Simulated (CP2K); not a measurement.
# GFN0-xTB run of C3H7BFN (SMILES BC(CF)N=C)

What is the energy difference between two shapes of C3H7BFN at GFN0-xTB? 

The calculation is run with CP2K 2026.2.

2 further runs of the same task are left out: 2 set aside as unsound or not needed.

## Step 1: The system as given

C3H7BFN has 13 atoms, charge 0, and is taken as a singlet. As SMILES, `BC(CF)N=C`. The shape comes from a force field and isn't a relaxed structure. This is one conformer, not always the lowest.

Bond lengths: B1–C2 1.543 Å, C2–C3 1.508 Å, C3–F4 1.402 Å, C2–N5 1.452 Å, N5–C6 1.279 Å, B1–H7 1.176 Å, B1–H8 1.215 Å, C2–H9 1.069 Å, C3–H10 1.135 Å, C3–H11 1.117 Å, C6–H12 1.101 Å, C6–H13 1.084 Å. Some angles: B1–C2–C3 108.8°, B1–C2–N5 110.6°, C3–C2–N5 111.6°, C2–C3–F4 113.3°, C2–N5–C6 124.1°, B1–C2–H9 107.7°, C3–C2–H9 108.4°, N5–C2–H9 109.6°, C2–B1–H7 121.9°, C2–B1–H8 119.7°.

## Step 2: Energy and gradient at GFN0-xTB

Input file calc.inp:

```
&FORCE_EVAL
  METHOD Quickstep
  &DFT
    &QS
      METHOD XTB
      EPS_DEFAULT 1.0E-10
      &XTB
        GFN_TYPE 0
        CHECK_ATOMIC_CHARGES F
      &END XTB
    &END QS
    &POISSON
      PERIODIC NONE
      POISSON_SOLVER ANALYTIC
    &END POISSON
    &SCF
      SCF_GUESS ATOMIC
      EPS_SCF 1.0E-07
      MAX_SCF 150
      ADDED_MOS 2
      &DIAGONALIZATION
        ALGORITHM STANDARD
      &END DIAGONALIZATION
      &MIXING
        METHOD DIRECT_P_MIXING
        ALPHA 0.4
      &END MIXING
      &SMEAR ON
        METHOD FERMI_DIRAC
        ELECTRONIC_TEMPERATURE [K] 300
      &END SMEAR
    &END SCF
    &PRINT
      &MOMENTS
        PERIODIC F
        REFERENCE COM
        MAX_MOMENT 1
      &END MOMENTS
      &MO ON
        ENERGIES T
        OCCUPATION_NUMBERS T
        NDIGITS 6
        &EACH
          QS_SCF 0
        &END EACH
        ADD_LAST NUMERIC
      &END MO
      &HIRSHFELD OFF
      &END HIRSHFELD
    &END PRINT
  &END DFT
  &SUBSYS
    &CELL
      ABC 14.6 13.7 13.7
      PERIODIC NONE
    &END CELL
    &COORD
      B     -1.844600    -0.113300     0.192400
      C     -0.352800    -0.262200    -0.170900
      C      0.401500    -0.716900     1.053100
      F      0.492600     0.267900     2.046400
      N      0.174100     0.986800    -0.691500
      C      1.296800     1.094900    -1.294200
      H     -2.685800    -0.701900    -0.381200
      H     -2.187500     0.739400     0.986600
      H     -0.275100    -1.023900    -0.917000
      H      1.491000    -0.927100     0.813000
      H     -0.011400    -1.655800     1.496400
      H      1.928900     0.207500    -1.453700
      H      1.592900     2.070000    -1.664700
    &END COORD
    &TOPOLOGY
      &CENTER_COORDINATES
      &END CENTER_COORDINATES
    &END TOPOLOGY
  &END SUBSYS
  &PRINT
    &FORCES ON
    &END FORCES
  &END PRINT
&END FORCE_EVAL

&GLOBAL
  PROJECT_NAME calc
  RUN_TYPE ENERGY_FORCE
  PRINT_LEVEL MEDIUM
&END GLOBAL
```

On the command line:

```bash
$ OMP_NUM_THREADS=1 cp2k.psmp -i calc.inp -o calc.out
```

The log of the run:

```text
CP2K| version string:                                       CP2K version 2026.2
[...]
 GLOBAL| Method name                                                        CP2K
[...]
 GLOBAL| Run type                                                   ENERGY_FORCE
[...]
                             - Atoms:                                         13
[...]
                             - Spherical basis functions:                     38
[...]
 Number of electrons:                                                         34
[...]
  Fermi energy:                                                -0.32247890599989
[...]
 TB_DIPOLE| Moment [Debye]          1.11391986      -2.40976835      -1.90551123
 TB_DIPOLE| Derivative [a.u.]       0.00000000       0.00000000       0.00000000
[...]
 ENERGY| Total FORCE_EVAL ( QS ) energy [hartree]            -18.337351049320318
 FORCES| Atomic forces [hartree/bohr]
 FORCES|   Atom     x               y               z               |f|
 FORCES|      1 -1.91019110E-02  2.17155548E-02  6.23277585E-03   2.95853987E-02
 FORCES|      2  1.49846029E-02  1.21851468E-02  7.26668430E-04   1.93272909E-02
 FORCES|      3  3.60953353E-02 -3.63736330E-03  1.96613701E-02   4.12634598E-02
 FORCES|      4 -1.18556204E-02 -2.18353706E-02 -2.34798317E-02   3.41854010E-02
 FORCES|      5  6.90378121E-03  5.55474983E-03 -8.21421179E-04   8.89899845E-03
 FORCES|      6 -2.19945223E-02 -1.76674873E-02  1.28519329E-02   3.10011499E-02
 FORCES|      7  1.18900958E-03 -3.04456213E-03  2.14133247E-03   3.90748091E-03
 FORCES|      8  2.80956425E-03 -8.11148293E-03 -4.77194000E-03   9.82146720E-03
 FORCES|      9  7.00048955E-03 -1.22788618E-02 -7.75635415E-03   1.61226031E-02
 FORCES|     10 -2.03231059E-02  4.58954619E-03  1.66106307E-03   2.09009975E-02
 FORCES|     11  7.50771417E-04  1.80469056E-02 -4.42006682E-03   1.85954685E-02
 FORCES|     12  2.17121230E-03  6.88253386E-03 -2.83139215E-03   7.75243295E-03
 FORCES|     13  1.37039300E-03 -2.39930906E-03  8.05863235E-04   2.87820717E-03
[...]
```

Run time: 1.1 s. Hardware: 1 thread of Intel Xeon Platinum 8488C (Sapphire Rapids), shared host; peak memory 0.19 GiB.

## Step 3: The distorted shape at the same level

Input file mol.inp:

```
&FORCE_EVAL
  METHOD Quickstep
  &DFT
    CHARGE 0
    MULTIPLICITY 1
    &QS
      METHOD XTB
      EPS_DEFAULT 1.0E-10
      &XTB
        GFN_TYPE 0
        CHECK_ATOMIC_CHARGES F
      &END XTB
    &END QS
    &POISSON
      PERIODIC NONE
      POISSON_SOLVER ANALYTIC
    &END POISSON
    ! self-consistent field
    &SCF
      SCF_GUESS ATOMIC
      EPS_SCF 1.0E-07
      MAX_SCF 150
      ADDED_MOS 2
      &DIAGONALIZATION
        ALGORITHM STANDARD
      &END DIAGONALIZATION
      &MIXING
        METHOD DIRECT_P_MIXING
        ALPHA 0.4
      &END MIXING
      &SMEAR ON
        METHOD FERMI_DIRAC
        ELECTRONIC_TEMPERATURE [K] 300
      &END SMEAR
    &END SCF
    ! extra output
    &PRINT
      &MOMENTS
        PERIODIC F
        REFERENCE COM
        MAX_MOMENT 1
      &END MOMENTS
      &MO ON
        ENERGIES T
        OCCUPATION_NUMBERS T
        NDIGITS 6
        &EACH
          QS_SCF 0
        &END EACH
        ADD_LAST NUMERIC
      &END MO
      &HIRSHFELD OFF
      &END HIRSHFELD
    &END PRINT
  &END DFT
  ! atoms, cell and kinds
  &SUBSYS
    ! box in angstrom
    &CELL
      ABC [angstrom] 14.4 13.8 13.7
      PERIODIC NONE
    &END CELL
    &COORD
      B     -1.838656     0.003808     0.135039
      C     -0.356060    -0.155432    -0.193770
      C      0.355102    -0.686304     0.972385
      F      0.540084     0.346977     2.030705
      N      0.100967     0.972935    -0.770898
      C      1.157101     1.169692    -1.355407
      H     -2.609781    -0.707807    -0.302985
      H     -2.182695     0.642413     0.996311
      H     -0.309470    -0.900144    -0.816997
      H      1.516461    -1.010300     0.758722
      H     -0.030759    -1.648830     1.584893
      H      1.803186     0.123583    -1.371246
      H      1.529905     2.134413    -1.625136
    &END COORD
    &TOPOLOGY
      &CENTER_COORDINATES
      &END CENTER_COORDINATES
    &END TOPOLOGY
  &END SUBSYS
  ! extra output
  &PRINT
    &FORCES ON
    &END FORCES
  &END PRINT
&END FORCE_EVAL

&GLOBAL
  PROJECT mol
  RUN_TYPE ENERGY_FORCE
  PRINT_LEVEL MEDIUM
&END GLOBAL
```

On the command line:

```bash
$ OMP_NUM_THREADS=1 cp2k.psmp -i mol.inp > mol.out 2>&1
```

The log of the run:

```text
CP2K| version string:                                       CP2K version 2026.2
[...]
 GLOBAL| Method name                                                        CP2K
[...]
 GLOBAL| Run type                                                   ENERGY_FORCE
[...]
                             - Atoms:                                         13
[...]
                             - Spherical basis functions:                     38
[...]
 Number of electrons:                                                         34
[...]
  Fermi energy:                                                -0.30674005977778
[...]
 TB_DIPOLE| Moment [Debye]         -0.21158427      -1.35121373      -2.72556990
 TB_DIPOLE| Derivative [a.u.]       0.00000000       0.00000000       0.00000000
[...]
 ENERGY| Total FORCE_EVAL ( QS ) energy [hartree]            -18.272785760140689
 FORCES| Atomic forces [hartree/bohr]
 FORCES|   Atom     x               y               z               |f|
 FORCES|      1 -1.66423201E-02 -2.23156006E-03  7.69830376E-03   1.84718857E-02
 FORCES|      2 -1.76886445E-02  1.27171559E-02  6.80526219E-02   7.14546958E-02
 FORCES|      3  7.51197664E-02 -1.06023478E-02  8.85637135E-02   1.16614409E-01
 FORCES|      4 -1.42144626E-02 -4.97260903E-02 -5.30957141E-02   7.41207789E-02
 FORCES|      5 -1.99149444E-02  8.81764497E-02  2.14781661E-03   9.04229197E-02
 FORCES|      6  5.04135684E-02 -6.56613080E-02  3.87928245E-03   8.28733014E-02
 FORCES|      7 -1.29028180E-02 -1.27788415E-02 -1.19452395E-02   2.17363808E-02
 FORCES|      8 -7.58092442E-03  2.10788546E-02  2.02745172E-02   3.02133178E-02
 FORCES|      9  8.96658277E-03 -9.30793364E-02 -7.70409387E-02   1.21158857E-01
 FORCES|     10 -4.87217242E-02  2.00174607E-02  5.17024005E-03   5.29267090E-02
 FORCES|     11  3.77331239E-03  4.62117371E-02 -3.12815346E-02   5.59311804E-02
 FORCES|     12 -2.88329885E-03  4.51427225E-02 -1.34386064E-02   4.71887163E-02
 FORCES|     13  2.27590714E-03  7.35103796E-04 -8.98446219E-03   9.29734864E-03
[...]
```

Run time: 1.2 s. Hardware: 1 thread of Intel Xeon Platinum 8488C (Sapphire Rapids), shared host; peak memory 0.19 GiB.

## Step 4: Results

At GFN0-xTB:

```
                                                  quantity         value
                                 first shape: total energy  -18.33735 Eh
    first shape: dipole moment (from atomic charges alone)        3.27 D
                                  first shape: HOMO energy     -11.47 eV
                                  first shape: LUMO energy      -7.90 eV
                                first shape: HOMO–LUMO gap       3.57 eV
                            first shape: dispersion energy  -9.52 kJ/mol
                     first shape: largest force on an atom    2.122 eV/Å
                             distorted shape: total energy  -18.27279 Eh
distorted shape: dipole moment (from atomic charges alone)        3.05 D
                              distorted shape: HOMO energy     -11.00 eV
                              distorted shape: LUMO energy      -7.47 eV
                            distorted shape: HOMO–LUMO gap       3.53 eV
                        distorted shape: dispersion energy  -9.64 kJ/mol
                 distorted shape: largest force on an atom    6.230 eV/Å
                    energy change with the atoms displaced      1.757 eV
```

**Reading.** With the atoms displaced the energy rises by 1.76 eV (41 kcal/mol). The first shape isn't relaxed at this level, so the change isn't measured from a minimum. The largest force (first shape) is 2.12 eV/Å: the shape isn't a stationary point for this species at this level. The dipole (first shape) comes from point charges on the atoms alone, without atomic dipoles, so it is partial. The dipole (distorted shape) comes from point charges on the atoms alone, without atomic dipoles, so it is partial.
